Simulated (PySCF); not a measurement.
# C7H8FN: excited states

Aim: compute the excited states of C7H8FN (`NCc1ccc(F)cc1`).

Computed with PySCF 2.14.0 and routines of our own; the level stands in each step. Atoms count from 0.

## Step 1: The starting structure

17 atoms, charge 0, multiplicity 1; geometry from: GFN2-xTB.

## Step 2: Excited states: TDA CAM-B3LYP/def2-SVP

The job: settings as JSON, then the geometry in Å.

```
{"job": {"kind": "states", "xc": "CAM-B3LYP", "basis": "def2-SVP", "tda": true, "soc": true, "nstates": 8, "ntriplets": 4, "nquad": 4}, "charge": 0, "multiplicity": 1}
N      2.711371     0.061799     0.151584
C      1.654776    -0.005573    -0.850963
C      0.268700    -0.011792    -0.250935
C     -0.389950     1.183532     0.014561
C     -1.628107     1.191853     0.630860
C     -2.200662    -0.016165     0.983581
F     -3.412516    -0.018968     1.580140
C     -1.569359    -1.221786     0.739761
C     -0.331722    -1.208889     0.122658
H      2.645519    -0.731693     0.781068
H      2.608458     0.903226     0.709776
H      1.816553    -0.914718    -1.435692
H      1.775776     0.856675    -1.511640
H      0.067997     2.120265    -0.269083
H     -2.149704     2.113485     0.835913
H     -2.046039    -2.145326     1.028306
H      0.171909    -2.143896    -0.076527
```

Method: TDA CAM-B3LYP/def2-SVP excited states, vertical, gas phase, spin-orbit mean-field couplings.

Launch:

```console
OMP_NUM_THREADS=1 python excited_run.py task.json out
```

The driver reads the jobs from task.json and runs them one after another.

Output:

```text
coarse grid: 14712 points
cycle   1  E = -425.4790413195  dE =  1.712e+00  |g| = 5.803e-01  |ddm| = 5.090e+00
cycle   2  E = -425.4816583248  dE = -2.617e-03  |g| = 6.250e-01  |ddm| = 1.273e+00
cycle   3  E = -425.5495186002  dE = -6.786e-02  |g| = 6.763e-02  |ddm| = 5.868e-01
cycle   4  E = -425.5503256821  dE = -8.071e-04  |g| = 3.087e-02  |ddm| = 9.184e-02
cycle   5  E = -425.5505376827  dE = -2.120e-04  |g| = 8.119e-03  |ddm| = 4.396e-02
cycle   6  E = -425.5505521619  dE = -1.448e-05  |g| = 2.235e-03  |ddm| = 1.108e-02
cycle   7  E = -425.5505534238  dE = -1.262e-06  |g| = 4.666e-04  |ddm| = 3.048e-03
final grid: 144032 points
cycle   8  E = -425.6245562606  dE = -3.706e-05  |g| = 4.394e-03  |ddm| = 3.239e-02
cycle   9  E = -425.6245563773  dE = -1.167e-07  |g| = 4.708e-03  |ddm| = 1.026e-02
cycle  10  E = -425.6245607821  dE = -4.405e-06  |g| = 5.157e-04  |ddm| = 4.991e-03
cycle  11  E = -425.6245608291  dE = -4.702e-08  |g| = 1.383e-04  |ddm| = 6.547e-04
cycle  12  E = -425.6245608333  dE = -4.204e-09  |g| = 3.187e-05  |ddm| = 2.086e-04
cycle  13  E = -425.6245608335  dE = -2.249e-10  |g| = 1.178e-05  |ddm| = 4.595e-05
converged SCF energy = -425.6245608335

Singlet excitations
state   eV       nm        f     d(h-e)  d(exc)  Lambda  PR(NTO)  |dmu|/D   mu/D   main configurations
  1   5.4617   227.0   0.02355   0.362   2.876   0.561   1.686    1.303    1.761   H->L 0.62, H-2->L+1 0.27, H-1->L 0.10
  2   6.2356   198.8   0.10329   1.785   3.443   0.703   1.245    5.775    6.230   H->L+1 0.83, H-2->L 0.09
  3   6.3686   194.7   0.00057   2.711   3.848   0.537   1.160    8.990    9.438   H-1->L 0.66, H->L 0.25
  4   6.6982   185.1   0.00646   0.542   2.892   0.741   2.184    1.677    2.123   H-1->L+1 0.56, H-2->L 0.31
  5   7.0450   176.0   0.00225   0.617   2.938   0.437   1.177                     H->L+2 0.54, H->L+3 0.16, H-1->L+2 0.09
  6   7.8062   158.8   0.39777   0.274   3.274   0.556   2.058                     H-1->L+2 0.20, H-2->L 0.20, H->L+2 0.19
  7   7.8914   157.1   0.24287   0.144   2.903   0.437   2.621                     H->L+4 0.36, H-2->L+1 0.29, H-1->L 0.11
  8   7.9522   155.9   0.68864   0.125   3.014   0.644   2.413                     H-2->L 0.31, H->L+3 0.19, H-1->L+1 0.17

Triplet excitations (Tamm-Dancoff)
state   eV     d(h-e)  d(exc)  Lambda  PR(NTO)   main configurations
  1   4.1376   0.039   2.452   0.770   1.999   H->L+1 0.40, H-2->L 0.36, H-1->L+1 0.19
  2   4.5152   0.143   2.738   0.532   1.066   H->L 0.68, H-1->L 0.28
  3   4.8786   0.036   2.637   0.827   1.901   H-2->L 0.62, H->L+1 0.28, H-1->L+1 0.10
  4   5.6429   0.120   2.600   0.642   1.070   H-2->L+1 0.96
S1 - T1 = 1.3241 eV

Spin-orbit couplings |<S|Hso|T>| (cm-1)
             T1       T2       T3       T4
S0        1.039    1.081    1.114    0.420
S1        0.535    0.730    0.129    0.030
S2        2.499    0.220    1.801    1.057
S3        0.546    4.753    0.706    0.856
S4        2.526    0.304    2.045    0.324
S5        1.346    0.461    1.094    0.410
S6        3.081    0.463    2.634    0.232
S7        0.300    1.744    0.500    0.303
S8        1.022    0.905    0.646    0.140
T1 sublevels (cm-1): 0.000 0.001 0.001   radiative rates (1/s): 0.188 0.0907 0.00424
```

Wall time 33 s (1 thread of Arm Neoverse V1, shared host); peak memory 0.77 GiB.

Key values:

| quantity | value |
| --- | --- |
| S1 less T1 | 1.32 eV |

## Step 3: Excited states: TDA CAM-B3LYP/6-31+G* in methanol

The job, as its differences from that of step 2:

```diff
@@ -1,2 +1,2 @@
-{"job": {"kind": "states", "xc": "CAM-B3LYP", "basis": "def2-SVP", "tda": true, "soc": true, "nstates": 8, "ntriplets": 4, "nquad": 4}, "charge": 0, "multiplicity": 1}
+{"job": {"kind": "states", "xc": "CAM-B3LYP", "basis": "6-31+G*", "tda": true, "soc": true, "nstates": 8, "ntriplets": 4, "nquad": 4, "solvent": "methanol"}, "charge": 0, "multiplicity": 1}
 N      2.711371     0.061799     0.151584
```

Method: TDA CAM-B3LYP/6-31+G* excited states, vertical, IEF-PCM methanol (non-equilibrium response), spin-orbit mean-field couplings.

Output:

```text
coarse grid: 14712 points
cycle   1  E = -425.9575923092  dE =  1.786e+00  |g| = 5.220e-01  |ddm| = 1.545e+01
cycle   2  E = -425.9644483952  dE = -6.856e-03  |g| = 5.532e-01  |ddm| = 3.923e+00
cycle   3  E = -426.0192418735  dE = -5.479e-02  |g| = 6.126e-02  |ddm| = 8.760e-01
cycle   4  E = -426.0199112226  dE = -6.693e-04  |g| = 2.883e-02  |ddm| = 6.797e-01
cycle   5  E = -426.0200913975  dE = -1.802e-04  |g| = 7.652e-03  |ddm| = 1.065e-01
cycle   6  E = -426.0201041141  dE = -1.272e-05  |g| = 1.911e-03  |ddm| = 4.460e-02
cycle   7  E = -426.0201052444  dE = -1.130e-06  |g| = 5.224e-04  |ddm| = 2.114e-02
final grid: 144032 points
cycle   8  E = -425.9598095312  dE = -2.383e-05  |g| = 4.602e-03  |ddm| = 2.408e-01
cycle   9  E = -425.9598101775  dE = -6.463e-07  |g| = 4.889e-03  |ddm| = 3.480e-02
cycle  10  E = -425.9598147853  dE = -4.608e-06  |g| = 6.398e-04  |ddm| = 1.346e-02
cycle  11  E = -425.9598148590  dE = -7.369e-08  |g| = 1.311e-04  |ddm| = 3.968e-03
cycle  12  E = -425.9598148636  dE = -4.574e-09  |g| = 4.517e-05  |ddm| = 1.968e-03
cycle  13  E = -425.9598148641  dE = -5.158e-10  |g| = 1.584e-05  |ddm| = 2.596e-04
converged SCF energy = -425.9598148641

Singlet excitations
state   eV       nm        f     d(h-e)  d(exc)  Lambda  PR(NTO)  |dmu|/D   mu/D   main configurations
  1   5.4646   226.9   0.01986   0.181   2.878   0.550   1.747    0.791    1.277   H->L 0.62, H-1->L+1 0.24
  2   6.0817   203.9   0.20369   0.353   3.443   0.619   1.185    0.743    0.997   H->L+1 0.70, H-2->L+1 0.09
  3   6.3314   195.8   0.00321   0.423   3.223   0.508   1.932    1.893    1.904   H->L+2 0.47, H-1->L 0.19
  4   6.5936   188.0   0.02259   2.707   3.967   0.475   1.217   10.184   10.674   H-2->L 0.66, H->L 0.21
  5   6.6530   186.4   0.02694   1.001   3.771   0.513   2.306                     H-2->L+1 0.33, H->L+2 0.31, H-1->L 0.13
  6   6.8133   182.0   0.00261   1.612   3.804   0.435   2.341                     H->L+3 0.35, H-2->L+2 0.24, H-2->L+1 0.18
  7   7.0428   176.0   0.02242   0.634   4.180   0.331   1.293                     H->L+5 0.60, H->L+3 0.11
  8   7.1202   174.1   0.00003   0.432   4.212   0.185   1.221                     H->L+4 0.79

Triplet excitations (Tamm-Dancoff)
state   eV     d(h-e)  d(exc)  Lambda  PR(NTO)   main configurations
  1   4.1410   0.025   2.503   0.681   1.955   H->L+1 0.40, H-1->L 0.33, H-2->L+1 0.09
  2   4.6056   0.145   2.780   0.551   1.098   H->L 0.77, H-2->L 0.16
  3   4.8632   0.030   2.696   0.774   1.866   H-1->L 0.62, H->L+1 0.25
  4   5.5124   0.126   2.696   0.516   1.096   H-1->L+1 0.75, H-1->L+2 0.12
S1 - T1 = 1.3236 eV

Spin-orbit couplings |<S|Hso|T>| (cm-1)
             T1       T2       T3       T4
S0        0.940    0.983    0.538    0.335
S1        0.473    0.369    0.097    0.008
S2        2.220    0.387    1.487    0.676
S3        0.444    0.504    0.367    0.443
S4        0.478    4.267    0.756    0.894
S5        0.822    0.499    0.596    0.324
S6        2.480    1.036    2.115    0.565
S7        1.832    0.757    1.262    0.081
S8        2.652    3.214    1.505    0.041
T1 sublevels (cm-1): 0.000 0.000 0.001   radiative rates (1/s): 2.71 0.0254 0.0347
```

Wall time 40 s (1 thread of Arm Neoverse V1, shared host); peak memory 0.97 GiB.

In short:

| quantity | value |
| --- | --- |
| S1 less T1 | 1.32 eV |

## Step 4: Excited states: B97-2/def2-SVP in carbondisulfide

The job, as its differences from that of step 3:

```diff
@@ -1,2 +1,2 @@
-{"job": {"kind": "states", "xc": "CAM-B3LYP", "basis": "6-31+G*", "tda": true, "soc": true, "nstates": 8, "ntriplets": 4, "nquad": 4, "solvent": "methanol"}, "charge": 0, "multiplicity": 1}
+{"job": {"kind": "states", "xc": "B97-2", "basis": "def2-SVP", "tda": true, "soc": true, "nstates": 8, "ntriplets": 4, "nquad": 4, "solvent": "carbondisulfide"}, "charge": 0, "multiplicity": 1}
 N      2.711371     0.061799     0.151584
```

Level: B97-2/def2-SVP.

Output:

```text
KeyError: 'carbondisulfide'
```

Hardware: 1 thread of Arm Neoverse V1, shared host.

**What went wrong.** The input was refused with the message shown. The remedy is to check the setting that the message names.

## Step 5: Excited states: TDA CAM-B3LYP/aug-pcseg-0

The job, as its differences from that of step 4:

```diff
@@ -1,2 +1,2 @@
-{"job": {"kind": "states", "xc": "B97-2", "basis": "def2-SVP", "tda": true, "soc": true, "nstates": 8, "ntriplets": 4, "nquad": 4, "solvent": "carbondisulfide"}, "charge": 0, "multiplicity": 1}
+{"job": {"kind": "states", "xc": "CAM-B3LYP", "basis": "aug-pcseg-0", "tda": true, "soc": true, "nstates": 8, "ntriplets": 4, "nquad": 4, "scf": {"guess": "huckel"}}, "charge": 0, "multiplicity": 1}
 N      2.711371     0.061799     0.151584
```

With the program's defaults for keys left out, this is: TDA CAM-B3LYP/aug-pcseg-0 excited states, vertical, gas phase, spin-orbit mean-field couplings.

Output:

```text
final grid: 144032 points
cycle   1  E = -422.1694328725  dE = -5.684e-01  |g| = 3.599e+00  |ddm| = 1.638e+02
cycle   2  E = -417.9299365593  dE =  4.239e+00  |g| = 5.102e+00  |ddm| = 2.901e+03
cycle   3  E = -424.6090983959  dE = -6.679e+00  |g| = 9.539e-01  |ddm| = 2.907e+03
cycle   4  E = -424.6777944432  dE = -6.870e-02  |g| = 8.240e-01  |ddm| = 5.260e+01
cycle   5  E = -424.8620805289  dE = -1.843e-01  |g| = 7.536e-02  |ddm| = 9.645e+00
cycle   6  E = -424.8633017883  dE = -1.221e-03  |g| = 3.970e-02  |ddm| = 3.537e+00
cycle   7  E = -424.8636995960  dE = -3.978e-04  |g| = 7.255e-03  |ddm| = 1.110e+00
cycle   8  E = -424.8637150459  dE = -1.545e-05  |g| = 3.252e-03  |ddm| = 1.086e-01
cycle   9  E = -424.8637181686  dE = -3.123e-06  |g| = 6.894e-04  |ddm| = 1.005e-01
cycle  10  E = -424.8637183840  dE = -2.154e-07  |g| = 3.632e-04  |ddm| = 1.297e-02
cycle  11  E = -424.8637184150  dE = -3.094e-08  |g| = 6.998e-05  |ddm| = 3.060e-03
cycle  12  E = -424.8637184190  dE = -4.045e-09  |g| = 1.823e-05  |ddm| = 2.002e-03
cycle  13  E = -424.8637184191  dE = -1.297e-10  |g| = 6.646e-06  |ddm| = 3.987e-04
converged SCF energy = -424.8637184191

Singlet excitations
state   eV       nm        f     d(h-e)  d(exc)  Lambda  PR(NTO)  |dmu|/D   mu/D   main configurations
  1   5.4882   225.9   0.01449   0.474   3.044   0.470   1.694    1.759    2.179   H->L 0.56, H-2->L+2 0.20, H-1->L 0.15
  2   5.7275   216.5   0.08390   0.585   3.547   0.335   1.019    2.889    2.870   H->L+1 0.66, H->L+4 0.18
  3   6.1004   203.2   0.05555   2.013   3.774   0.521   1.106    6.835    7.285   H->L+2 0.83
  4   6.2682   197.8   0.00133   2.453   3.931   0.486   1.285    8.346    8.782   H-1->L 0.50, H->L 0.32
  5   6.5313   189.8   0.00098   0.498   4.347   0.168   1.093                     H->L+3 0.69, H->L+6 0.13
  6   6.6419   186.7   0.00411   0.931   4.361   0.357   1.798                     H->L+4 0.24, H->L+1 0.20, H->L+5 0.20
  7   6.6961   185.2   0.00800   0.372   3.321   0.585   2.873                     H-1->L+2 0.32, H-2->L 0.27, H->L+5 0.17
  8   6.8870   180.0   0.00587   0.541   4.315   0.423   2.067                     H->L+5 0.35, H-1->L+2 0.24, H-1->L+1 0.19

Triplet excitations (Tamm-Dancoff)
state   eV     d(h-e)  d(exc)  Lambda  PR(NTO)   main configurations
  1   4.1971   0.050   2.540   0.640   1.912   H-2->L 0.31, H->L+2 0.26, H-1->L+2 0.22
  2   4.7042   0.204   2.854   0.484   1.112   H->L 0.55, H-1->L 0.38
  3   4.9674   0.057   2.732   0.758   1.837   H-2->L 0.64, H->L+2 0.16, H-1->L+2 0.09
  4   5.5263   0.737   3.320   0.342   1.097   H->L+1 0.50, H->L+4 0.22, H-1->L+1 0.10
S1 - T1 = 1.2911 eV

Spin-orbit couplings |<S|Hso|T>| (cm-1)
             T1       T2       T3       T4
S0        1.050    1.367    0.527    5.344
S1        0.612    0.703    0.120    0.664
S2        1.608    0.745    1.103    0.613
S3        2.276    0.281    1.361    2.652
S4        0.691    4.099    0.394    0.386
S5        1.253    0.650    1.407    0.890
S6        2.770    0.286    2.248    1.501
S7        1.174    0.522    1.065    0.975
S8        0.510    1.313    0.450    2.411
T1 sublevels (cm-1): 0.000 0.001 0.001   radiative rates (1/s): 3.25 0.0294 0.00204
```

Run time: 29 s. Hardware: 1 thread of Arm Neoverse V1, shared host; peak memory 0.75 GiB.

In short:

| quantity | value |
| --- | --- |
| S1 less T1 | 1.29 eV |

## Step 6: Excited states: TDA CAM-B3LYP/6-31G

The job, as its differences from that of step 5:

```diff
@@ -1,2 +1,2 @@
-{"job": {"kind": "states", "xc": "CAM-B3LYP", "basis": "aug-pcseg-0", "tda": true, "soc": true, "nstates": 8, "ntriplets": 4, "nquad": 4, "scf": {"guess": "huckel"}}, "charge": 0, "multiplicity": 1}
+{"job": {"kind": "states", "xc": "CAM-B3LYP", "basis": "6-31G", "tda": true, "soc": true, "nstates": 8, "ntriplets": 4, "nquad": 4}, "charge": 0, "multiplicity": 1}
 N      2.711371     0.061799     0.151584
```

Method: TDA CAM-B3LYP/6-31G excited states, vertical, gas phase, spin-orbit mean-field couplings.

Output:

```text
coarse grid: 14712 points
cycle   1  E = -425.8091760042  dE =  1.893e+00  |g| = 5.679e-01  |ddm| = 4.122e+00
cycle   2  E = -425.8081852926  dE =  9.907e-04  |g| = 6.478e-01  |ddm| = 1.357e+00
cycle   3  E = -425.8827199374  dE = -7.453e-02  |g| = 5.185e-02  |ddm| = 6.438e-01
cycle   4  E = -425.8831917621  dE = -4.718e-04  |g| = 3.102e-02  |ddm| = 8.836e-02
cycle   5  E = -425.8834095755  dE = -2.178e-04  |g| = 6.043e-03  |ddm| = 3.913e-02
cycle   6  E = -425.8834182902  dE = -8.715e-06  |g| = 1.408e-03  |ddm| = 8.437e-03
final grid: 144032 points
cycle   7  E = -425.8242397455  dE = -1.199e-05  |g| = 4.352e-03  |ddm| = 1.955e-02
cycle   8  E = -425.8242397326  dE =  1.294e-08  |g| = 4.793e-03  |ddm| = 8.867e-03
cycle   9  E = -425.8242440740  dE = -4.341e-06  |g| = 4.775e-04  |ddm| = 4.728e-03
cycle  10  E = -425.8242441199  dE = -4.587e-08  |g| = 9.076e-05  |ddm| = 5.219e-04
cycle  11  E = -425.8242441223  dE = -2.439e-09  |g| = 5.549e-05  |ddm| = 2.512e-04
cycle  12  E = -425.8242441232  dE = -8.412e-10  |g| = 6.553e-06  |ddm| = 7.002e-05
converged SCF energy = -425.8242441232

Singlet excitations
state   eV       nm        f     d(h-e)  d(exc)  Lambda  PR(NTO)  |dmu|/D   mu/D   main configurations
  1   5.5874   221.9   0.01858   0.440   2.910   0.517   1.711    1.601    1.841   H->L 0.55, H-2->L+1 0.29, H-1->L 0.16
  2   6.2298   199.0   0.10309   2.424   3.652   0.641   1.076    8.098    8.330   H->L+1 0.86
  3   6.3935   193.9   0.00033   2.754   3.882   0.529   1.176    9.362    9.590   H-1->L 0.55, H->L 0.35
  4   6.8803   180.2   0.00362   0.094   2.743   0.811   2.131    0.377    0.615   H-1->L+1 0.56, H-2->L 0.35
  5   7.3656   168.3   0.00520   0.666   2.663   0.462   1.087                     H->L+2 0.56, H->L+3 0.23
  6   8.0949   153.2   1.05506   0.237   2.741   0.809   2.303                     H-2->L 0.53, H-1->L+1 0.26
  7   8.1653   151.8   0.66318   0.257   2.700   0.581   2.292                     H-2->L+1 0.56, H-1->L 0.24
  8   8.2372   150.5   0.00405   0.106   2.722   0.484   1.022                     H-3->L 0.94

Triplet excitations (Tamm-Dancoff)
state   eV     d(h-e)  d(exc)  Lambda  PR(NTO)   main configurations
  1   4.2012   0.041   2.437   0.775   2.001   H-2->L 0.36, H->L+1 0.32, H-1->L+1 0.28
  2   4.7188   0.160   2.745   0.503   1.106   H->L 0.54, H-1->L 0.40
  3   5.0142   0.052   2.638   0.832   1.902   H-2->L 0.62, H->L+1 0.24, H-1->L+1 0.13
  4   5.7798   0.080   2.615   0.622   1.117   H-2->L+1 0.94
S1 - T1 = 1.3862 eV

Spin-orbit couplings |<S|Hso|T>| (cm-1)
             T1       T2       T3       T4
S0        1.062    1.071    1.308    0.626
S1        0.501    0.827    0.111    0.092
S2        3.076    0.153    2.215    1.092
S3        0.501    4.705    0.655    1.113
S4        2.013    0.305    1.777    0.099
S5        0.920    0.454    0.677    0.423
S6        2.065    0.065    1.994    0.279
S7        0.335    1.588    0.429    0.330
S8        0.362   11.201    1.093    2.935
T1 sublevels (cm-1): 0.000 0.001 0.001   radiative rates (1/s): 0.275 0.076 0.0108
```

Run time: 16 s. Hardware: 1 thread of Arm Neoverse V1, shared host; peak memory 0.61 GiB.

In short:

| quantity | value |
| --- | --- |
| S1 less T1 | 1.39 eV |

## Step 7: Excited states: TDA BP86/def2-SVP in tetrahydrofuran

The job, as its differences from that of step 6:

```diff
@@ -1,2 +1,2 @@
-{"job": {"kind": "states", "xc": "CAM-B3LYP", "basis": "6-31G", "tda": true, "soc": true, "nstates": 8, "ntriplets": 4, "nquad": 4}, "charge": 0, "multiplicity": 1}
+{"job": {"kind": "states", "xc": "BP86", "basis": "def2-SVP", "tda": true, "soc": true, "nstates": 1, "ntriplets": 4, "nquad": 4, "solvent": "tetrahydrofuran"}, "charge": 0, "multiplicity": 1}
 N      2.711371     0.061799     0.151584
```

Method: TDA BP86/def2-SVP excited states, vertical, IEF-PCM tetrahydrofuran (non-equilibrium response), spin-orbit mean-field couplings.

Output:

```text
coarse grid: 14712 points
cycle   1  E = -425.6506648172  dE =  1.139e+00  |g| = 6.733e-01  |ddm| = 5.175e+00
cycle   2  E = -425.5172640122  dE =  1.334e-01  |g| = 1.038e+00  |ddm| = 1.808e+00
cycle   3  E = -425.7465500352  dE = -2.293e-01  |g| = 1.807e-01  |ddm| = 1.140e+00
cycle   4  E = -425.7550292612  dE = -8.479e-03  |g| = 5.525e-02  |ddm| = 2.597e-01
cycle   5  E = -425.7557252781  dE = -6.960e-04  |g| = 2.497e-02  |ddm| = 8.295e-02
cycle   6  E = -425.7558871183  dE = -1.618e-04  |g| = 4.274e-03  |ddm| = 3.432e-02
cycle   7  E = -425.7558914853  dE = -4.367e-06  |g| = 1.017e-03  |ddm| = 6.337e-03
final grid: 144032 points
cycle   8  E = -425.8310000087  dE = -5.072e-05  |g| = 5.727e-03  |ddm| = 6.301e-02
cycle   9  E = -425.8309909725  dE =  9.036e-06  |g| = 8.314e-03  |ddm| = 1.560e-02
cycle  10  E = -425.8310081963  dE = -1.722e-05  |g| = 1.438e-03  |ddm| = 1.002e-02
cycle  11  E = -425.8310086466  dE = -4.503e-07  |g| = 2.315e-04  |ddm| = 1.947e-03
cycle  12  E = -425.8310086538  dE = -7.291e-09  |g| = 1.548e-04  |ddm| = 3.814e-04
cycle  13  E = -425.8310086602  dE = -6.319e-09  |g| = 2.539e-05  |ddm| = 1.933e-04
cycle  14  E = -425.8310086603  dE = -1.277e-10  |g| = 1.172e-05  |ddm| = 3.641e-05
converged SCF energy = -425.8310086603

Singlet excitations
state   eV       nm        f     d(h-e)  d(exc)  Lambda  PR(NTO)  |dmu|/D   mu/D   main configurations
  1   3.9658   312.6   0.00445   3.357   4.146   0.351   1.020   11.187   11.809   H->L 0.95

Triplet excitations (Tamm-Dancoff)
state   eV     d(h-e)  d(exc)  Lambda  PR(NTO)   main configurations
  1   3.7791   2.603   3.870   0.344   1.007   H->L 0.97
  2   3.9404   1.763   3.527   0.568   1.132   H->L+1 0.84, H-1->L+1 0.09
  3   4.4849   0.947   3.047   0.833   1.981   H-2->L 0.57, H-1->L+1 0.28, H->L+1 0.14
  4   4.5801   0.723   3.118   0.636   1.049   H-1->L 0.95
S1 - T1 = 0.1867 eV

Spin-orbit couplings |<S|Hso|T>| (cm-1)
             T1       T2       T3       T4
S0        2.313    5.325    4.551    1.258
S1        1.922    0.537    0.642    5.023
T1 sublevels (cm-1): 0.000 0.000 0.002   radiative rates (1/s): 0.0214 12.8 3.41
```

It took 20 s on 1 thread of Arm Neoverse V1, shared host; peak memory 0.7 GiB.

From this job:

| quantity | value |
| --- | --- |
| S1 less T1 | 0.19 eV |

## Step 8: Summary of results

| quantity | value |
| --- | --- |
| S1 less T1 (step 2, TDA CAM-B3LYP/def2-SVP) | 1.32 eV |
| S1 less T1 (step 3, TDA CAM-B3LYP/6-31+G* in methanol) | 1.32 eV |
| S1 less T1 (step 5, TDA CAM-B3LYP/aug-pcseg-0) | 1.29 eV |
| S1 less T1 (step 6, TDA CAM-B3LYP/6-31G) | 1.39 eV |
| S1 less T1 (step 7, TDA BP86/def2-SVP in tetrahydrofuran) | 0.19 eV |
| runs | 1 failed, 0 ended on unsound input |

What this shows: In step 2, the number of triplets below S1 is 3, and the largest singlet-triplet spin-orbit coupling is S3–T2, 4.75 cm⁻¹. In step 3, the number of triplets below S1 is 3, and the largest singlet-triplet spin-orbit coupling is S4–T2, 4.27 cm⁻¹. In step 5, the number of triplets below S1 is 3, and the largest singlet-triplet spin-orbit coupling is S0–T4, 5.34 cm⁻¹. In step 6, the number of triplets below S1 is 3, and the largest singlet-triplet spin-orbit coupling is S8–T2, 11.20 cm⁻¹. In step 7 hole and electron of S1 lie 3.4 Å apart, a charge-transfer state, which a functional without long-range exact exchange places too low; S1, its gap to T1 and the count of triplets below it are unsure. In step 7, the number of triplets below S1 is 2, and the largest singlet-triplet spin-orbit coupling is S0–T2, 5.33 cm⁻¹. The orbital labels of the leading configurations differ from run to run, so check that S1 and T1 are the same states before comparing rows.
